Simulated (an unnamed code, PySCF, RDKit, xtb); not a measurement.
**Which structure has the formula C2HLiN?**

Task: start from the formula C2HLiN (odd number of electrons), draw up candidate structures, narrow them down in stages, and characterise the one that lies lowest at 298.15 K.

The funnel: GFN2-xTB relaxations, single points with a density functional, relaxations at PBE0-D3(BJ)/def2-SVP, harmonic vibrations, and a last energy at a higher level. All values are calculated.

6 further runs of the same task are left out: 6 set aside as unsound or not needed.

## Step 1: Candidates

All bonding patterns within simple valence rules are listed by program: one Lewis structure each, at most two rings and one unusual centre or charged pair. O–O, O–halogen and N–halogen bonds and N–N–N chains are not drawn. That gives 23 candidates.

c016 [Li][N]C=[C]; c036 [Li][CH]C#N; c061 [Li][C]C=[N]; c124 [Li-]1[C]=N[CH+]1; c173 [Li-]1[C+]2[N][C@H]12; c183 [Li][N]=C=[CH]; c476 [Li-]1[C+]=C[N]1; c564 [Li][CH][N+]#[C-]; c603 [Li][C](=[C])[NH]; c614 [Li-]1[C]2N[C+]12; c656 [Li][NH+]1[C]=[C-]1; c703 [Li][C]=[N+]=[CH-]; c723 [N]=[C]1[Li-][CH+]1; c734 [Li][C]1=N[CH]1; c758 [Li-]1[C@@H]2[C]=[N+]12; c799 [NH][C]1=[C+][Li-]1; c807 [Li-]1[C]2=[C][N@H+]12; c814 [Li][C]1=[C]N1; c873 [Li][C]=C=N; c927 [Li][N]1[C]=C1; c958 [Li][C]([CH])=[N]; c983 [Li][NH]C#[C]; c993 [Li][C@@H]1[C]=N1.

Candidates are built by distance geometry, with a force field where one applies, in up to four conformers (letters a to d). 16 starts with atoms placed at random are added, to find patterns that the rules miss.

## Step 2: Search with GFN2-xTB

All 62 starts are relaxed the same way. One of them, c564a (enumerated, embedded by distance geometry and UFF), in full:

start.xyz reads:

```xyz
5
c564a
C     -1.802878     1.989757     1.600744
C     -2.270047    -0.475323     1.162743
Li    -1.196852     2.843589    -0.167515
N     -2.085636     0.641467     1.337803
H     -0.998326     2.133235     2.344219
```

Launch:

```console
$ xtb start.xyz --gfn 2 --opt --uhf 1
```

Output, cut to the lines that bear on the results:

```text
* xtb version 6.7.1
[...]
          :  # basis functions                  17          :
[...]
          :  # electrons                        15          :
[...]
          :  Hamiltonian                  GFN2-xTB          :
[...]
          :  net charge                          0          :
          :  unpaired electrons                  1          :
[...]
   *** convergence criteria satisfied after 14 iterations ***
[...]
   *** GEOMETRY OPTIMIZATION CONVERGED AFTER 19 ITERATIONS ***
[...]
   *** convergence criteria satisfied after 3 iterations ***
[...]
         ::                     SUMMARY                     ::
         :::::::::::::::::::::::::::::::::::::::::::::::::::::
         :: total energy              -7.813941271541 Eh    ::
         :: gradient norm              0.000908763679 Eh/a0 ::
         :: HOMO-LUMO gap              1.725852790822 eV    ::
         ::.................................................::
         :: SCC energy                -7.945270521464 Eh    ::
         :: -> isotropic ES            0.023077400558 Eh    ::
         :: -> anisotropic ES          0.003412967965 Eh    ::
         :: -> anisotropic XC          0.008500319062 Eh    ::
         :: -> dispersion             -0.001965854435 Eh    ::
         :: repulsion energy           0.131329249922 Eh    ::
         :: add. restraining           0.000000000000 Eh    ::
         :: total charge               0.000000000000 e     ::
         :::::::::::::::::::::::::::::::::::::::::::::::::::::
[...]
         8        1.0000           -0.2891550              -7.8683 (HOMO)
         9                         -0.2257311              -6.1425 (LUMO)
[...]
     #   Z          covCN         q      C6AA      α(0)
     1   6          2.605    -0.216    33.767     9.503
     2   6          1.158    -0.231    44.921    11.333
     3   3          1.698     0.440    35.416    17.999
     4   7          2.509    -0.030    21.864     6.944
     5   1          0.925     0.037     2.485     2.465
[...]
     #   Z sym  total        # sym  WBO       # sym  WBO       # sym  WBO
 ---------------------------------------------------------------------------
     1   6      3.314 --     4      1.329     5      0.932     3      0.678
                             2      0.375
     2   6      2.849 --     4      2.253     1      0.375     3      0.174
     3   3      0.964 --     1      0.678     2      0.174
     4   7      3.679 --     2      2.253     1      1.329
     5   1      0.999 --     1      0.932
 ---------------------------------------------------------------------------
[...]
molecular dipole:
                 x           y           z       tot (Debye)
 q only:        0.288       1.195      -1.111
   full:        0.239       1.237      -1.583       5.141
molecular quadrupole (traceless):
[...]
          | TOTAL ENERGY               -7.813941271541 Eh   |
          | GRADIENT NORM               0.000908763679 Eh/α |
          | HOMO-LUMO GAP               1.725852790822 eV   |
           -------------------------------------------------
[...]
```

## Step 3: The minima found

62 of the 62 relaxations converged; 55 ended on a minimum already found. 7 distinct structures remain:

| label | start | SMILES after | spin | energy (kcal/mol) | note |
| --- | --- | --- | --- | --- | --- |
| c958b | drawn | [Li][N]=C=[CH] | doublet | 0.0 | bonds changed |
| c596 | random and drawn | [N][C]1[Li][CH]1 ‡ | doublet | 3.3 |  |
| c469 | random and drawn | [Li][C]=C=N | doublet | 14.6 |  |
| c061a | drawn and random | [Li]1[C]2[CH][N]12 ‡ | doublet | 22.4 | bonds changed |
| c626 | random and drawn | [C][N]1[Li][CH]1 ‡ | doublet | 27.4 |  |
| c703a | drawn | [Li][C]=[N+]=[CH-] | doublet | 29.5 |  |
| c807a | drawn and random | [Li]12[C]3[C]1[NH]23 ‡ | doublet | 52.8 |  |

‡ marks the bonded skeleton alone, with all bonds drawn single: no Lewis structure was assigned that passes a check against the bond lengths.

GFN2-xTB has no spin polarisation, so it can't rank spin states and is rough for open shells.

## Step 4: Screening with a density functional

A choice of the minima (the low ones first, few conformers of a pattern, up to a cap) and the lowest that fell apart get a single point at r2SCAN-D4/def2-SVP on the tight-binding geometry, and one at HF/STO-3G for comparison. The first, c958b:

input.yaml reads:

```yaml
basis:
  gaussian:
    orbitals: def2-SVP
crystal:
  periodic: [false, false, false]
  atoms:
    - {symbol: C, position_ang: [-1.575118, 1.346277, 1.224355]}
    - {symbol: C, position_ang: [-0.357705, 1.205715, 1.437913]}
    - {symbol: Li, position_ang: [-4.431281, 1.677382, 0.725480]}
    - {symbol: N, position_ang: [-2.782179, 1.484393, 1.015550]}
    - {symbol: H, position_ang: [0.665994, 1.086930, 1.617247]}
magnetization:
  spin_polarized: true
  initial_magnetization: 1
hamiltonian:
  xc: {name: r2SCAN}
  dispersion: d4
scf:
  lower_state_search: off
```

Launch:

```console
$ dft run input.yaml --threads 1 --pin off --max-ram 2610MiB --events-out events.jsonl --progress --plain --runs-dir runs
```

Output, cut to the lines that bear on the results:

```text
Warning: RAYON_NUM_THREADS=1 ignored (pool sized by the plan → 1); use --threads N
Functional definition: r2SCAN
  name "r2SCAN"
[...]
682 factors; their error is unknown
[...]
mean field -3777.28890602 eV, -138.8128069579 hartree, gradient 9.1e-6 eV, S^2 0.771028; 0 other end points of the search recorded, 0 dependent functions left out
reference -3777.28891928 eV, -138.8128074452 hartree; 12, 11 occupied and 44, 45 virtual orbitals, 682 factors
Total energy: -3777.30573390 eV, -138.8134253711 hartree
Checks for a lower state left out: stability, starts, cluster_reference, orbital_swaps, neighbouring_geometries, increment
```

Run time: 2.4 s. Hardware: 1 thread of Arm Neoverse V1, shared host.

Relative energies in kcal/mol, each column from its lowest structure that stays in one piece:

| label | SMILES | spin | GFN2-xTB | HF/STO-3G | r2SCAN-D4/def2-SVP |
| --- | --- | --- | --- | --- | --- |
| c596 | [N][C]1[Li][CH]1 ‡ | doublet | 3.3 | 0.0 | 0.0 |
| c958b | [Li][N]=C=[CH] | doublet | 0.0 | 11.6 | 9.4 |
| c469 | [Li][C]=C=N | doublet | 14.6 | 28.2 | 19.7 |
| c626 | [C][N]1[Li][CH]1 ‡ | doublet | 27.4 | 28.7 | 25.6 |
| c703a | [Li][C]=[N+]=[CH-] | doublet | 29.5 | 50.9 | 35.8 |
| c061a | [Li]1[C]2[CH][N]12 ‡ | doublet | 22.4 | 37.6 | 37.8 |

‡ marks the bonded skeleton alone, with all bonds drawn single: no Lewis structure was assigned that passes a check against the bond lengths.

## Step 5: A second chance for lost patterns

Some ordinary bonding patterns rearranged or fell apart under GFN2-xTB. Their starts are relaxed at r2SCAN-D4/def2-SVP instead (label ending in r). The first, c036ar:

input.yaml reads:

```yaml
crystal:
  periodic: [false, false, false]
  atoms:
    - {symbol: C, position_ang: [-1.683482, 2.017769, 1.553747]}
    - {symbol: C, position_ang: [-2.186096, 0.691029, 1.422283]}
    - {symbol: Li, position_ang: [-1.088728, 2.768422, -0.247427]}
    - {symbol: "N", position_ang: [-2.587191, -0.380700, 1.348538]}
    - {symbol: H, position_ang: [-0.778761, 1.999351, 2.276639]}
basis:
  gaussian: {orbitals: def2-SVP}
hamiltonian: {xc: {name: r2SCAN}, dispersion: d4}
magnetization: {spin_polarized: true, initial_magnetization: 1}
relax: {f_tol: 0.01}
```

Launch:

```console
$ dft run input.yaml --threads 1 --pin off --max-ram 2610MiB --events-out events.jsonl --progress --plain --runs-dir runs
```

Output, cut to the lines that bear on the results:

```text
Warning: RAYON_NUM_THREADS=1 ignored (pool sized by the plan → 1); use --threads N
[...]
[... 2 set-up lines as earlier in the session ...]
[...]
682 factors; their error is unknown
[...]
mean field -3777.19417711 eV, -138.8093257345 hartree, gradient 7.9e-5 eV, S^2 0.767612; 0 other end points of the search recorded, 0 dependent functions left out
[...]
reference -3777.19420266 eV, -138.8093266736 hartree; 12, 11 occupied and 44, 45 virtual orbitals, 682 factors
relax step   1: F+E_penalty+E_count = -3777.21059066 eV  Δ(F+E_penalty+E_count) = +0.000e0 eV  max|allowed force component| = 4.998e0 eV/Å  Δτ_max = 0.0000 Å  (33 SCF iters, accepted)
[...]
relax step   5: F+E_penalty+E_count = -3777.68950727 eV  Δ(F+E_penalty+E_count) = -2.752e-2 eV  max|allowed force component| = 2.288e-1 eV/Å  Δτ_max = 0.0370 Å  (37 SCF iters, accepted)
[...]
relax step  18: F+E_penalty+E_count = -3777.90012616 eV  Δ(F+E_penalty+E_count) = -1.132e-5 eV  max|allowed force component| = 1.715e-3 eV/Å  Δτ_max = 0.0007 Å  (26 SCF iters, accepted)
682 factors; their error is unknown
[...]
mean field -3777.88405149 eV, -138.8346781503 hartree, gradient 4.7e-5 eV, S^2 0.772059; 1 other end points of the search recorded, 0 dependent functions left out
[...]
reference -3777.88408941 eV, -138.8346795442 hartree; 12, 11 occupied and 44, 45 virtual orbitals, 682 factors
Total energy: -3777.90016409 eV, -138.8352702777 hartree
Atom 0 at    -1.197027     1.963713     1.741040 Å, force     0.001215     0.001715     0.000645 eV/Å
Atom 1 at    -1.957827     0.883228     1.421525 Å, force    -0.001044    -0.001363    -0.000231 eV/Å
Atom 2 at    -1.764502     1.915836    -0.229694 Å, force    -0.000159    -0.000113    -0.000352 eV/Å
Atom 3 at    -2.599236     0.180340     0.677064 Å, force    -0.000265    -0.000361    -0.000464 eV/Å
Atom 4 at    -0.805666     2.152754     2.743845 Å, force     0.000252     0.000123     0.000401 eV/Å
Dipole moment:     0.176401     0.571744    -0.660112 e Å
```

Wall time 77 s (1 thread of Arm Neoverse V1, shared host).

Energies at r2SCAN-D4/def2-SVP after that relaxation, from the lowest structure of the screen (which was not relaxed at this level):

| label | SMILES | spin | energy (kcal/mol) |
| --- | --- | --- | --- |
| c036ar | [CH]1[Li]2[N][C]12 ‡ | doublet | -4.3 |
| c734ar | [Li][C]1=N[CH]1 | doublet | 51.1 |
| c814ar | [Li][C]1=[C]N1 | doublet | 73.1 |
| c983ar | [C]1[Li]2[NH][C]12 ‡ | doublet | 23.9 |

‡ marks the bonded skeleton alone, with all bonds drawn single: no Lewis structure was assigned that passes a check against the bond lengths.

## Step 6: Third filter: density-functional geometries

3 candidates are relaxed at PBE0-D3(BJ)/def2-SVP (chosen among the lowest in one piece). The first, c036ar:

input.yaml reads:

```yaml
basis:
  gaussian: {orbitals: def2-SVP}
crystal:
  periodic: [false, false, false]
  atoms:
    - {symbol: C, position_ang: [-1.197027, 1.963713, 1.741040]}
    - {symbol: C, position_ang: [-1.957827, 0.883228, 1.421525]}
    - {symbol: Li, position_ang: [-1.764502, 1.915836, -0.229694]}
    - {symbol: N, position_ang: [-2.599236, 0.180340, 0.677064]}
    - {symbol: H, position_ang: [-0.805666, 2.152754, 2.743845]}
magnetization: {spin_polarized: true, initial_magnetization: 1}
hamiltonian: {xc: pbe0, dispersion: d3bj}
relax: {f_tol: 0.003}
```

Launch:

```console
$ dft run input.yaml --threads 1 --pin off --max-ram 2610MiB --events-out events.jsonl --progress --plain --runs-dir runs
```

Output, cut to the lines that bear on the results:

```text
Warning: RAYON_NUM_THREADS=1 ignored (pool sized by the plan → 1); use --threads N
[...]
Functional definition: PBE0
  name "PBE0"
[...]
688 factors; integrals over basis functions are off by at most 2.9e-4 eV
[...]
mean field -3775.16916116 eV, -138.7349077709 hartree, gradient 8.4e-5 eV, S^2 0.771967; 0 other end points of the search recorded, 0 dependent functions left out
[...]
reference -3775.16921792 eV, -138.7349098569 hartree; 12, 11 occupied and 44, 45 virtual orbitals, 688 factors
relax step   1: F+E_penalty+E_count = -3775.24130080 eV  Δ(F+E_penalty+E_count) = +0.000e0 eV  max|allowed force component| = 3.851e-1 eV/Å  Δτ_max = 0.0000 Å  (33 SCF iters, accepted)
[...]
relax step   7: F+E_penalty+E_count = -3775.24476986 eV  Δ(F+E_penalty+E_count) = -3.439e-5 eV  max|allowed force component| = 1.748e-2 eV/Å  Δτ_max = 0.0023 Å  (25 SCF iters, accepted)
[...]
relax step   8: F+E_penalty+E_count = -3775.24477794 eV  Δ(F+E_penalty+E_count) = -8.079e-6 eV  max|allowed force component| = 1.088e-3 eV/Å  Δτ_max = 0.0006 Å  (26 SCF iters, accepted)
688 factors; integrals over basis functions are off by at most 2.8e-4 eV
[...]
mean field -3775.17256002 eV, -138.7350326770 hartree, gradient 2.9e-5 eV, S^2 0.771242; 1 other end points of the search recorded, 0 dependent functions left out
[...]
reference -3775.17261649 eV, -138.7350347521 hartree; 12, 11 occupied and 44, 45 virtual orbitals, 688 factors
Total energy: -3775.24483440 eV, -138.7376887114 hartree
Atom 0 at    -1.201057     1.960866     1.732818 Å, force     0.000095     0.000424    -0.000511 eV/Å
Atom 1 at    -1.960890     0.880335     1.417087 Å, force    -0.000856    -0.001088    -0.000685 eV/Å
Atom 2 at    -1.753048     1.928434    -0.216501 Å, force     0.000038     0.000047    -0.000001 eV/Å
Atom 3 at    -2.600995     0.172968     0.687345 Å, force     0.000395     0.000425     0.000492 eV/Å
Atom 4 at    -0.808268     2.153269     2.733031 Å, force     0.000328     0.000191     0.000705 eV/Å
Dipole moment:     0.173930     0.557202    -0.635904 e Å
```

It took 24 s on 1 thread of Arm Neoverse V1, shared host.

Energy change by step (eV): 0.0000, -0.0028, -0.0032, -0.0033, -0.0015, -0.0034, -0.0035, -0.0035.

After the run. Bond lengths: C1–C2 1.358 Å, C1–Li3 2.026 Å, C2–Li3 1.952 Å, C2–N4 1.201 Å, C1–H5 1.092 Å. Angles: C1–C2–Li3 73.0°, C1–C2–N4 155.2°, Li3–C2–N4 82.2°, C2–C1–Li3 67.1°, C1–Li3–C2 39.9°, C2–C1–H5 123.7°, Li3–C1–H5 169.2°.

## Step 7: After refinement

| label | spin | r2SCAN-D4/def2-SVP (kcal/mol) | PBE0-D3(BJ)/def2-SVP, relaxed (kcal/mol) | time | note |
| --- | --- | --- | --- | --- | --- |
| c036ar | doublet | -4.3 | 0.0 | 24 s |  |
| c596 | doublet | 0.0 | 0.0 | 32 s | same minimum as c036ar |
| c958b | doublet | 9.4 | 7.9 | 5.4 min |  |

c036ar: Bond lengths: C1–C2 1.358 Å, C1–Li3 2.026 Å, C2–Li3 1.952 Å, C2–N4 1.201 Å, C1–H5 1.092 Å. Angles: C1–C2–Li3 73.0°, C1–C2–N4 155.2°, Li3–C2–N4 82.2°, C2–C1–Li3 67.1°, C1–Li3–C2 39.9°, C2–C1–H5 123.7°, Li3–C1–H5 169.2°.

c596: Bond lengths: C1–C2 1.358 Å, C1–Li3 1.952 Å, C2–Li3 2.026 Å, C1–N4 1.201 Å, C2–H5 1.092 Å. Angles: C1–C2–Li3 67.1°, C2–C1–Li3 73.0°, C2–C1–N4 155.2°, Li3–C1–N4 82.2°, C1–Li3–C2 39.9°, C1–C2–H5 123.7°, Li3–C2–H5 169.2°.

c958b: Bond lengths: C1–C2 1.321 Å, C1–N4 1.212 Å, Li3–N4 1.730 Å, C2–H5 1.091 Å. Angles: C2–C1–N4 171.3°, C1–N4–Li3 177.1°, C1–C2–H5 125.5°.

## Step 8: Harmonic analysis of the finalists

The lowest few in one piece go on as finalists. Harmonic vibrations at PBE0-D3(BJ)/def2-SVP test each finalist and give the zero-point energy and the thermal terms. The first, c036ar:

input.yaml reads:

```yaml
crystal:
  periodic: [false, false, false]
  atoms:
    - symbol: C
      position_ang: [-1.201057, 1.960866, 1.732818]
    - symbol: C
      position_ang: [-1.960890, 0.880335, 1.417087]
    - symbol: Li
      position_ang: [-1.753048, 1.928434, -0.216501]
    - symbol: N
      position_ang: [-2.600995, 0.172968, 0.687345]
    - symbol: H
      position_ang: [-0.808268, 2.153269, 2.733031]
basis:
  gaussian: {orbitals: def2-SVP}
scf: {lower_state_search: off}
phonons: {}
magnetization: {spin_polarized: true, initial_magnetization: 1}
hamiltonian: {xc: {name: PBE0}, dispersion: d3bj}
```

Launch:

```console
$ dft run input.yaml --threads 1 --pin off --max-ram 2610MiB --events-out events.jsonl --progress --plain --runs-dir runs
```

Output, cut to the lines that bear on the results:

```text
Warning: RAYON_NUM_THREADS=1 ignored (pool sized by the plan → 1); use --threads N
[... 2 set-up lines as earlier in the session ...]
[...]
688 factors; integrals over basis functions are off by at most 2.8e-4 eV
[...]
mean field -3775.17256006 eV, -138.7350326784 hartree, gradient 4.7e-6 eV, S^2 0.771242; 0 other end points of the search recorded, 0 dependent functions left out
[...]
reference -3775.17261654 eV, -138.7350347539 hartree; 12, 11 occupied and 44, 45 virtual orbitals, 688 factors
[...]
688 factors; integrals over basis functions are off by at most 2.9e-4 eV
mean field -3775.17249719 eV, -138.7350303679 hartree, gradient 1.0e-6 eV, S^2 0.771218; 0 other end points of the search recorded, 0 dependent functions left out
[...]
reference -3775.17255365 eV, -138.7350324427 hartree; 12, 11 occupied and 44, 45 virtual orbitals, 688 factors
[...]
688 factors; integrals over basis functions are off by at most 2.8e-4 eV
[...]
mean field -3775.17245684 eV, -138.7350288851 hartree, gradient 1.7e-6 eV, S^2 0.771239; 0 other end points of the search recorded, 0 dependent functions left out
[...]
reference -3775.17251332 eV, -138.7350309608 hartree; 12, 11 occupied and 44, 45 virtual orbitals, 688 factors
Total energy: -3775.24483445 eV, -138.7376887132 hartree
Atom 0 at    -1.201057     1.960866     1.732818 Å, force     0.000126     0.000474    -0.000509 eV/Å
Atom 1 at    -1.960890     0.880335     1.417087 Å, force    -0.000954    -0.001215    -0.000760 eV/Å
Atom 2 at    -1.753048     1.928434    -0.216501 Å, force     0.000042     0.000042     0.000025 eV/Å
Atom 3 at    -2.600995     0.172968     0.687345 Å, force     0.000461     0.000506     0.000553 eV/Å
Atom 4 at    -0.808268     2.153269     2.733031 Å, force     0.000325     0.000193     0.000691 eV/Å
Dipole moment:     0.173931     0.557202    -0.635903 e Å
Vibrations: 246.46 434.84 497.73 549.11 716.13 881.41 1179.50 1950.74 3253.52 cm⁻¹, zero-point energy 0.601909 eV
Checks for a lower state left out: stability, starts, cluster_reference, orbital_swaps, neighbouring_geometries, increment
```

Wall time 48 s (1 thread of Arm Neoverse V1, shared host).

## Step 9: Zero-point energy and free-energy terms

At 298.15 K and 1 atm, ideal gas, rigid rotor and harmonic oscillator:

| label | SMILES | spin | point group | lowest mode (cm⁻¹) | zero-point (kcal/mol) | G − E (kcal/mol) |
| --- | --- | --- | --- | --- | --- | --- |
| c036ar | [CH]1[Li]2[N][C]12 ‡ | doublet | Cs | 246 | 13.9 | -2.4 |
| c958b | [Li][N]=C=[CH] | doublet | Cs | 122 | 13.2 | -3.1 |

‡ marks the bonded skeleton alone, with all bonds drawn single: no Lewis structure was assigned that passes a check against the bond lengths.

## Step 10: Last filter: a higher level

Single points at CCSD(T)/def2-TZVP on the refined geometries decide the order.

c036ar, CCSD(T)/def2-TZVP:

input.yaml reads:

```yaml
crystal:
  periodic: [false, false, false]
  atoms:
    - {symbol: C, position_ang: [-1.201057, 1.960866, 1.732818]}
    - {symbol: C, position_ang: [-1.960890, 0.880335, 1.417087]}
    - {symbol: Li, position_ang: [-1.753048, 1.928434, -0.216501]}
    - {symbol: "N", position_ang: [-2.600995, 0.172968, 0.687345]}
    - {symbol: H, position_ang: [-0.808268, 2.153269, 2.733031]}
basis:
  gaussian: {orbitals: def2-TZVP}
magnetization: {spin_polarized: true, initial_magnetization: 1}
correlation: {method: ccsd_t, frozen_orbitals: {C: 1, H: 0, Li: 0, "N": 1}}
scf: {omitted_lower_state_checks: [cluster_reference]}
```

Launch:

```console
$ dft run input.yaml --threads 1 --pin off --max-ram 2610MiB --events-out events.jsonl --progress --plain --runs-dir runs
```

Output, cut to the lines that bear on the results:

```text
Warning: RAYON_NUM_THREADS=1 ignored (pool sized by the plan → 1); use --threads N
Functional definition: HF
  name "HF"
[...]
790 factors; integrals over basis functions are off by at most 1.0e-3 eV
[...]
mean field -3761.04066286 eV, -138.2156950352 hartree, gradient 3.9e-6 eV, S^2 0.887811; 2 other end points of the search recorded, 0 dependent functions left out
3 core orbitals not correlated: weight in the atoms' cores, before any rotation towards them, 1.000 or more for the frozen orbitals, at most 0.000 for the correlated occupied ones
reference -3761.04066286 eV, -138.2156950352 hartree; 9, 8 occupied and 101, 102 virtual orbitals, 790 factors
second order -13.63010631 eV of doubles, -0.00000000 eV of singles
cycle   1  -13.70112371 eV  change   -7.1e-2 eV  update   1.1e-1
[...]
cycle  12  -14.34713040 eV  change    1.1e-5 eV  update   1.5e-5
perturbative correction -0.72034309 eV, -0.0264721204 hartree
Total energy: -3776.10813636 eV, -138.7694144731 hartree
Checks for a lower state left out: cluster_reference
```

Wall time 36 s (1 thread of Arm Neoverse V1, shared host); peak memory 1 GiB.

(Part 1 of 2 ends here.)
